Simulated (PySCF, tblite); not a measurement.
# CGeIN: diradical character, part 3 of 4

tblite 0.8.0 and PySCF 2.14.0. Atoms count from 0.

## 15. Diradical character: CASSCF and SC-NEVPT2/def2-SVP (6,6), geometry of multiplicity 1

Job settings and geometry (Å):

```
{"job": {"kind": "cas", "basis": "def2-SVP", "active": "natural", "max": 6, "thr": 0.006, "orbitals": "high"}, "charge": 0, "high_spin_multiplicity": 3}
Ge     0.674578     1.179161    -0.131364
C     -0.922948     0.062281    -0.483122
N     -1.934954    -0.460469    -0.723023
I      2.203793    -0.771428     0.420200
```

Method: CASSCF and SC-NEVPT2/def2-SVP spin states, gas phase.

Log:

```text
start orbitals: natural orbitals of the high-spin HF determinant (converged)
active space: 6 electrons in 6 orbitals, 32 closed; orbitals optimised for multiplicities 3
macro   0  E = -2464.0328670726  dE =  0.000e+00  |g| = 1.254e-01
macro   1  E = -2464.0390207160  dE = -6.154e-03  |g| = 4.471e-02
macro   2  E = -2464.0399282210  dE = -9.075e-04  |g| = 1.652e-02
macro   3  E = -2464.0400625048  dE = -1.343e-04  |g| = 9.872e-03
macro   4  E = -2464.0401391376  dE = -7.663e-05  |g| = 6.599e-03
macro   5  E = -2464.0401494109  dE = -1.027e-05  |g| = 4.283e-03
macro   6  E = -2464.0401518406  dE = -2.430e-06  |g| = 1.592e-03
macro   7  E = -2464.0401522064  dE = -3.658e-07  |g| = 4.904e-04
macro   8  E = -2464.0401523101  dE = -1.037e-07  |g| = 2.408e-04
macro   9  E = -2464.0401523288  dE = -1.864e-08  |g| = 9.877e-05
CASSCF converged, mean energy = -2464.0401523288
2S+1 = 3  root 0  E(CAS) = -2464.04015233  E(NEVPT2) = -2464.52914300  occupations 1.935 1.932 1.001 1.001 0.067 0.064
2S+1 = 3  root 1  E(CAS) = -2463.85622892  E(NEVPT2) = -2464.41186418  occupations 1.964 1.856 1.070 0.920 0.151 0.038
2S+1 = 1  root 0  E(CAS) = -2464.09849782  E(NEVPT2) = -2464.59857754  occupations 1.947 1.932 1.931 0.075 0.067 0.048
2S+1 = 1  root 1  E(CAS) = -2463.94916960  E(NEVPT2) = -2464.47841400  occupations 1.933 1.932 1.002 1.001 0.067 0.065
2S+1 = 1  root 2  E(CAS) = -2463.83096675  E(NEVPT2) = -2464.39774594  occupations 1.881 1.853 1.054 1.030 0.093 0.090
D(spin-spin) = -0.1726 cm-1, E/D = 0.200
```

Wall time 1.9 s (1 thread of Arm Neoverse V1, shared host); peak memory 0.4 GiB.

J and the spin gap of this run are not to be taken as properties: the orbitals were optimised for multiplicity 3 alone, so the other state lies too high.

## 16. Diradical character: HF/def2-SVP, geometry of multiplicity 1

Job settings and geometry (Å):

```
{"job": {"kind": "bs", "xc": "HF", "basis": "def2-SVP", "rks": true, "grid": 1}, "charge": 0, "high_spin_multiplicity": 3}
Ge     0.674578     1.179161    -0.131364
C     -0.922948     0.062281    -0.483122
N     -1.934954    -0.460469    -0.723023
I      2.203793    -0.771428     0.420200
```

Method: HF/def2-SVP high-spin, broken-symmetry and restricted single points, gas phase.

Log:

```text
high-spin state, multiplicity 3
final grid: 49288 points
cycle   1  E = -2462.3591573952  dE = -3.081e+01  |g| = 1.725e+00  |ddm| = 5.596e+00
cycle   2  E = -2459.2692148545  dE =  3.090e+00  |g| = 2.063e+00  |ddm| = 4.679e+00
cycle   3  E = -2463.3992875376  dE = -4.130e+00  |g| = 7.328e-01  |ddm| = 3.364e+00
cycle   4  E = -2463.8347022001  dE = -4.354e-01  |g| = 3.253e-01  |ddm| = 1.138e+00
cycle   5  E = -2463.9123454180  dE = -7.764e-02  |g| = 1.483e-01  |ddm| = 5.103e-01
cycle   6  E = -2463.9400038293  dE = -2.766e-02  |g| = 8.118e-02  |ddm| = 2.805e-01
cycle   7  E = -2463.9544515640  dE = -1.445e-02  |g| = 4.733e-02  |ddm| = 2.136e-01
cycle   8  E = -2463.9607008295  dE = -6.249e-03  |g| = 2.050e-02  |ddm| = 1.780e-01
cycle   9  E = -2463.9616139930  dE = -9.132e-04  |g| = 1.267e-02  |ddm| = 5.067e-02
cycle  10  E = -2463.9620518823  dE = -4.379e-04  |g| = 7.909e-03  |ddm| = 3.727e-02
cycle  11  E = -2463.9622970089  dE = -2.451e-04  |g| = 4.743e-03  |ddm| = 3.692e-02
cycle  12  E = -2463.9623966391  dE = -9.963e-05  |g| = 3.621e-03  |ddm| = 2.019e-02
cycle  13  E = -2463.9624582745  dE = -6.164e-05  |g| = 3.250e-03  |ddm| = 1.324e-02
cycle  14  E = -2463.9625430452  dE = -8.477e-05  |g| = 2.844e-03  |ddm| = 1.840e-02
cycle  15  E = -2463.9626549728  dE = -1.119e-04  |g| = 2.226e-03  |ddm| = 2.770e-02
cycle  16  E = -2463.9627458761  dE = -9.090e-05  |g| = 1.368e-03  |ddm| = 3.445e-02
cycle  17  E = -2463.9627690515  dE = -2.318e-05  |g| = 9.082e-04  |ddm| = 1.694e-02
cycle  18  E = -2463.9627735856  dE = -4.534e-06  |g| = 5.362e-04  |ddm| = 5.310e-03
cycle  19  E = -2463.9627759697  dE = -2.384e-06  |g| = 3.122e-04  |ddm| = 5.631e-03
cycle  20  E = -2463.9627763467  dE = -3.770e-07  |g| = 2.153e-04  |ddm| = 1.237e-03
cycle  21  E = -2463.9627765750  dE = -2.283e-07  |g| = 1.225e-04  |ddm| = 1.133e-03
cycle  22  E = -2463.9627766538  dE = -7.877e-08  |g| = 7.082e-05  |ddm| = 6.579e-04
cycle  23  E = -2463.9627766819  dE = -2.810e-08  |g| = 4.144e-05  |ddm| = 4.016e-04
cycle  24  E = -2463.9627766921  dE = -1.018e-08  |g| = 1.916e-05  |ddm| = 2.957e-04
cycle  25  E = -2463.9627766944  dE = -2.286e-09  |g| = 9.481e-06  |ddm| = 1.583e-04
converged SCF energy = -2463.9627766944

broken-symmetry state, M_S = 0, start: spins of the second site flipped
final grid: 25744 points
cycle   1  E = -2463.9853991779  dE = -4.862e-02  |g| = 6.656e-02  |ddm| = 3.887e-01
cycle   2  E = -2464.0012634824  dE = -1.586e-02  |g| = 4.094e-02  |ddm| = 2.180e-01
cycle   3  E = -2464.0108783991  dE = -9.615e-03  |g| = 2.438e-02  |ddm| = 2.291e-01
cycle   4  E = -2464.0137065373  dE = -2.828e-03  |g| = 1.778e-02  |ddm| = 1.155e-01
cycle   5  E = -2464.0158485030  dE = -2.142e-03  |g| = 1.142e-02  |ddm| = 1.328e-01
cycle   6  E = -2464.0168340934  dE = -9.856e-04  |g| = 6.973e-03  |ddm| = 1.046e-01
cycle   7  E = -2464.0173322384  dE = -4.981e-04  |g| = 4.315e-03  |ddm| = 8.812e-02
cycle   8  E = -2464.0175567450  dE = -2.245e-04  |g| = 2.858e-03  |ddm| = 6.518e-02
cycle   9  E = -2464.0177053120  dE = -1.486e-04  |g| = 2.023e-03  |ddm| = 6.966e-02
cycle  10  E = -2464.0177774065  dE = -7.209e-05  |g| = 1.545e-03  |ddm| = 5.296e-02
cycle  11  E = -2464.0178316832  dE = -5.428e-05  |g| = 9.719e-04  |ddm| = 6.862e-02
cycle  12  E = -2464.0178472531  dE = -1.557e-05  |g| = 5.848e-04  |ddm| = 4.057e-02
cycle  13  E = -2464.0178502059  dE = -2.953e-06  |g| = 3.761e-04  |ddm| = 1.229e-02
cycle  14  E = -2464.0178511611  dE = -9.552e-07  |g| = 2.090e-04  |ddm| = 3.293e-03
cycle  15  E = -2464.0178514911  dE = -3.300e-07  |g| = 8.608e-05  |ddm| = 2.593e-03
cycle  16  E = -2464.0178515278  dE = -3.677e-08  |g| = 5.107e-05  |ddm| = 1.540e-03
cycle  17  E = -2464.0178515340  dE = -6.163e-09  |g| = 2.774e-05  |ddm| = 2.003e-04
converged SCF energy = -2464.0178515340

<S^2> high spin = 2.1156, broken symmetry = 0.0000
E(HS) - E(BS) = 12087.53 cm-1
J_noodleman = -12087.53 cm-1
J_unprojected = -6043.77 cm-1
J_yamaguchi = -5713.50 cm-1

restricted closed-shell singlet
final grid: 25744 points
cycle   1  E = -2464.0165699174  dE = -8.097e-03  |g| = 3.997e-02  |ddm| = 2.814e-01
cycle   2  E = -2464.0175106355  dE = -9.407e-04  |g| = 1.614e-02  |ddm| = 8.800e-02
cycle   3  E = -2464.0177271526  dE = -2.165e-04  |g| = 8.227e-03  |ddm| = 3.196e-02
cycle   4  E = -2464.0178390476  dE = -1.119e-04  |g| = 2.609e-03  |ddm| = 3.509e-02
cycle   5  E = -2464.0178489198  dE = -9.872e-06  |g| = 1.725e-03  |ddm| = 9.527e-03
cycle   6  E = -2464.0178507892  dE = -1.869e-06  |g| = 5.930e-04  |ddm| = 3.332e-03
cycle   7  E = -2464.0178513494  dE = -5.602e-07  |g| = 2.934e-04  |ddm| = 1.642e-03
cycle   8  E = -2464.0178515116  dE = -1.622e-07  |g| = 1.101e-04  |ddm| = 1.017e-03
cycle   9  E = -2464.0178515362  dE = -2.456e-08  |g| = 3.083e-05  |ddm| = 5.020e-04
cycle  10  E = -2464.0178515376  dE = -1.441e-09  |g| = 1.126e-05  |ddm| = 1.359e-04
converged SCF energy = -2464.0178515376
```

Run time: 2.5 s. Hardware: 1 thread of Arm Neoverse V1, shared host; peak memory 0.4 GiB.

The broken-symmetry state collapsed to a closed shell, so its J has no meaning.

Key values:

```tsv
quantity	value
closed shell less high spin	-34.6 kcal/mol
```

## 17. Diradical character: BHandHLYP/def2-SVP, geometry of multiplicity 1

Job settings and geometry (Å):

```
{"job": {"kind": "bs", "xc": "BHandHLYP", "basis": "def2-SVP", "rks": true, "grid": 1}, "charge": 0, "high_spin_multiplicity": 3}
Ge     0.674578     1.179161    -0.131364
C     -0.922948     0.062281    -0.483122
N     -1.934954    -0.460469    -0.723023
I      2.203793    -0.771428     0.420200
```

Method: BHandHLYP/def2-SVP high-spin, broken-symmetry and restricted single points, gas phase.

Log:

```text
high-spin state, multiplicity 3
final grid: 25744 points
cycle   1  E = -2467.0311989920  dE = -1.476e-02  |g| = 6.276e-02  |ddm| = 3.443e-01
cycle   2  E = -2467.0333239882  dE = -2.125e-03  |g| = 4.461e-02  |ddm| = 1.048e-01
cycle   3  E = -2467.0342444407  dE = -9.205e-04  |g| = 1.433e-02  |ddm| = 4.171e-02
cycle   4  E = -2467.0347965311  dE = -5.521e-04  |g| = 1.404e-02  |ddm| = 4.516e-02
cycle   5  E = -2467.0352907885  dE = -4.943e-04  |g| = 7.009e-03  |ddm| = 4.981e-02
cycle   6  E = -2467.0355846464  dE = -2.939e-04  |g| = 3.735e-03  |ddm| = 5.202e-02
cycle   7  E = -2467.0356720702  dE = -8.742e-05  |g| = 1.883e-03  |ddm| = 3.205e-02
cycle   8  E = -2467.0356891752  dE = -1.711e-05  |g| = 9.725e-04  |ddm| = 1.412e-02
cycle   9  E = -2467.0356924538  dE = -3.279e-06  |g| = 4.007e-04  |ddm| = 5.472e-03
cycle  10  E = -2467.0356930901  dE = -6.363e-07  |g| = 2.388e-04  |ddm| = 2.390e-03
cycle  11  E = -2467.0356932258  dE = -1.357e-07  |g| = 9.485e-05  |ddm| = 8.851e-04
cycle  12  E = -2467.0356932550  dE = -2.923e-08  |g| = 5.904e-05  |ddm| = 4.076e-04
cycle  13  E = -2467.0356932639  dE = -8.837e-09  |g| = 3.230e-05  |ddm| = 2.126e-04
converged SCF energy = -2467.0356932639

broken-symmetry state, M_S = 0, start: spins of the second site flipped
final grid: 25744 points
cycle   1  E = -2467.0853438906  dE = -6.415e-02  |g| = 7.058e-02  |ddm| = 6.262e-01
cycle   2  E = -2467.1000471490  dE = -1.470e-02  |g| = 5.763e-02  |ddm| = 3.301e-01
cycle   3  E = -2467.1050229249  dE = -4.976e-03  |g| = 2.675e-02  |ddm| = 1.307e-01
cycle   4  E = -2467.1096977549  dE = -4.675e-03  |g| = 1.824e-02  |ddm| = 1.859e-01
cycle   5  E = -2467.1114089391  dE = -1.711e-03  |g| = 1.392e-02  |ddm| = 1.106e-01
cycle   6  E = -2467.1124587334  dE = -1.050e-03  |g| = 9.239e-03  |ddm| = 1.092e-01
cycle   7  E = -2467.1128636362  dE = -4.049e-04  |g| = 2.739e-03  |ddm| = 8.784e-02
cycle   8  E = -2467.1129135932  dE = -4.996e-05  |g| = 1.012e-03  |ddm| = 3.256e-02
cycle   9  E = -2467.1129177816  dE = -4.188e-06  |g| = 4.670e-04  |ddm| = 6.166e-03
cycle  10  E = -2467.1129185885  dE = -8.069e-07  |g| = 2.441e-04  |ddm| = 2.257e-03
cycle  11  E = -2467.1129188298  dE = -2.412e-07  |g| = 1.223e-04  |ddm| = 9.914e-04
cycle  12  E = -2467.1129188865  dE = -5.671e-08  |g| = 5.333e-05  |ddm| = 4.743e-04
cycle  13  E = -2467.1129188940  dE = -7.527e-09  |g| = 1.982e-05  |ddm| = 1.972e-04
converged SCF energy = -2467.1129188940

<S^2> high spin = 2.0176, broken symmetry = 0.0000
E(HS) - E(BS) = 16949.07 cm-1
J_noodleman = -16949.07 cm-1
J_unprojected = -8474.53 cm-1
J_yamaguchi = -8400.78 cm-1

restricted closed-shell singlet
final grid: 25744 points
cycle   1  E = -2467.1060897272  dE = -3.428e-03  |g| = 1.378e-01  |ddm| = 5.040e-01
cycle   2  E = -2467.1061635682  dE = -7.384e-05  |g| = 1.431e-01  |ddm| = 4.532e-01
cycle   3  E = -2467.1128427349  dE = -6.679e-03  |g| = 1.843e-02  |ddm| = 2.224e-01
cycle   4  E = -2467.1129041828  dE = -6.145e-05  |g| = 6.411e-03  |ddm| = 1.597e-02
cycle   5  E = -2467.1129158865  dE = -1.170e-05  |g| = 2.392e-03  |ddm| = 6.417e-03
cycle   6  E = -2467.1129185937  dE = -2.707e-06  |g| = 5.022e-04  |ddm| = 3.992e-03
cycle   7  E = -2467.1129188792  dE = -2.854e-07  |g| = 1.252e-04  |ddm| = 1.651e-03
cycle   8  E = -2467.1129188933  dE = -1.415e-08  |g| = 4.547e-05  |ddm| = 2.837e-04
cycle   9  E = -2467.1129188951  dE = -1.740e-09  |g| = 1.290e-05  |ddm| = 1.066e-04
converged SCF energy = -2467.1129188951
```

Run time: 6.8 s. Hardware: 1 thread of Arm Neoverse V1, shared host; peak memory 0.4 GiB.

The broken-symmetry state collapsed to a closed shell, so its J has no meaning.

From this job:

```tsv
quantity	value
closed shell less high spin	-48.5 kcal/mol
```

## 18. Diradical character: M06-2X/def2-SVP, geometry of multiplicity 1

Job settings and geometry (Å):

```
{"job": {"kind": "bs", "xc": "M06-2X", "basis": "def2-SVP", "rks": true, "grid": 2}, "charge": 0, "high_spin_multiplicity": 3}
Ge     0.674578     1.179161    -0.131364
C     -0.922948     0.062281    -0.483122
N     -1.934954    -0.460469    -0.723023
I      2.203793    -0.771428     0.420200
```

Method: M06-2X/def2-SVP high-spin, broken-symmetry and restricted single points, gas phase.

Log:

```text
high-spin state, multiplicity 3
final grid: 49288 points
cycle   1  E = -2467.0608924966  dE = -1.729e-02  |g| = 5.301e-02  |ddm| = 3.182e-01
cycle   2  E = -2467.0631433065  dE = -2.251e-03  |g| = 4.468e-02  |ddm| = 1.227e-01
cycle   3  E = -2467.0642865464  dE = -1.143e-03  |g| = 2.380e-02  |ddm| = 5.342e-02
cycle   4  E = -2467.0648344783  dE = -5.479e-04  |g| = 1.392e-02  |ddm| = 2.955e-02
cycle   5  E = -2467.0653261008  dE = -4.916e-04  |g| = 5.510e-03  |ddm| = 4.321e-02
cycle   6  E = -2467.0654703576  dE = -1.443e-04  |g| = 2.293e-03  |ddm| = 3.093e-02
cycle   7  E = -2467.0654890152  dE = -1.866e-05  |g| = 9.299e-04  |ddm| = 1.242e-02
cycle   8  E = -2467.0654917244  dE = -2.709e-06  |g| = 4.762e-04  |ddm| = 4.698e-03
cycle   9  E = -2467.0654926034  dE = -8.790e-07  |g| = 1.968e-04  |ddm| = 2.805e-03
cycle  10  E = -2467.0654928848  dE = -2.814e-07  |g| = 1.453e-04  |ddm| = 1.684e-03
cycle  11  E = -2467.0654930064  dE = -1.215e-07  |g| = 7.930e-05  |ddm| = 1.237e-03
cycle  12  E = -2467.0654930500  dE = -4.360e-08  |g| = 3.565e-05  |ddm| = 1.062e-03
cycle  13  E = -2467.0654930521  dE = -2.105e-09  |g| = 2.992e-05  |ddm| = 1.730e-04
converged SCF energy = -2467.0654930521

broken-symmetry state, M_S = 0, start: spins of the second site flipped
final grid: 49288 points
cycle   1  E = -2467.1085068856  dE = -5.858e-02  |g| = 6.379e-02  |ddm| = 5.835e-01
cycle   2  E = -2467.1225136517  dE = -1.401e-02  |g| = 4.376e-02  |ddm| = 2.988e-01
cycle   3  E = -2467.1266722155  dE = -4.159e-03  |g| = 2.610e-02  |ddm| = 1.258e-01
cycle   4  E = -2467.1305224717  dE = -3.850e-03  |g| = 1.480e-02  |ddm| = 1.698e-01
cycle   5  E = -2467.1318862919  dE = -1.364e-03  |g| = 1.121e-02  |ddm| = 9.918e-02
cycle   6  E = -2467.1327660674  dE = -8.798e-04  |g| = 9.296e-03  |ddm| = 9.955e-02
cycle   7  E = -2467.1331471042  dE = -3.810e-04  |g| = 5.601e-03  |ddm| = 6.478e-02
cycle   8  E = -2467.1333590028  dE = -2.119e-04  |g| = 3.130e-03  |ddm| = 5.575e-02
cycle   9  E = -2467.1334829754  dE = -1.240e-04  |g| = 1.210e-03  |ddm| = 6.618e-02
cycle  10  E = -2467.1334942126  dE = -1.124e-05  |g| = 4.936e-04  |ddm| = 1.803e-02
cycle  11  E = -2467.1334960577  dE = -1.845e-06  |g| = 1.453e-04  |ddm| = 8.546e-03
cycle  12  E = -2467.1334961747  dE = -1.170e-07  |g| = 4.183e-05  |ddm| = 2.561e-03
cycle  13  E = -2467.1334961767  dE = -1.999e-09  |g| = 1.859e-05  |ddm| = 3.715e-04
converged SCF energy = -2467.1334961767

<S^2> high spin = 2.0113, broken symmetry = 0.0000
E(HS) - E(BS) = 14924.96 cm-1
J_noodleman = -14924.96 cm-1
J_unprojected = -7462.48 cm-1
J_yamaguchi = -7420.55 cm-1

restricted closed-shell singlet
final grid: 49288 points
cycle   1  E = -2467.1306802353  dE = -5.235e-03  |g| = 9.087e-02  |ddm| = 3.874e-01
cycle   2  E = -2467.1311384040  dE = -4.582e-04  |g| = 8.423e-02  |ddm| = 2.720e-01
cycle   3  E = -2467.1334766052  dE = -2.338e-03  |g| = 8.736e-03  |ddm| = 1.315e-01
cycle   4  E = -2467.1334891619  dE = -1.256e-05  |g| = 4.477e-03  |ddm| = 9.310e-03
cycle   5  E = -2467.1334943766  dE = -5.215e-06  |g| = 2.290e-03  |ddm| = 5.072e-03
cycle   6  E = -2467.1334960738  dE = -1.697e-06  |g| = 3.508e-04  |ddm| = 3.095e-03
cycle   7  E = -2467.1334961740  dE = -1.002e-07  |g| = 8.328e-05  |ddm| = 1.071e-03
cycle   8  E = -2467.1334961785  dE = -4.509e-09  |g| = 2.024e-05  |ddm| = 2.434e-04
converged SCF energy = -2467.1334961785
```

It took 16 s on 1 thread of Arm Neoverse V1, shared host; peak memory 0.4 GiB.

The broken-symmetry state collapsed to a closed shell, so its J has no meaning.

Key values:

```tsv
quantity	value
closed shell less high spin	-42.7 kcal/mol
```

(Continued in part 4 of 4.)
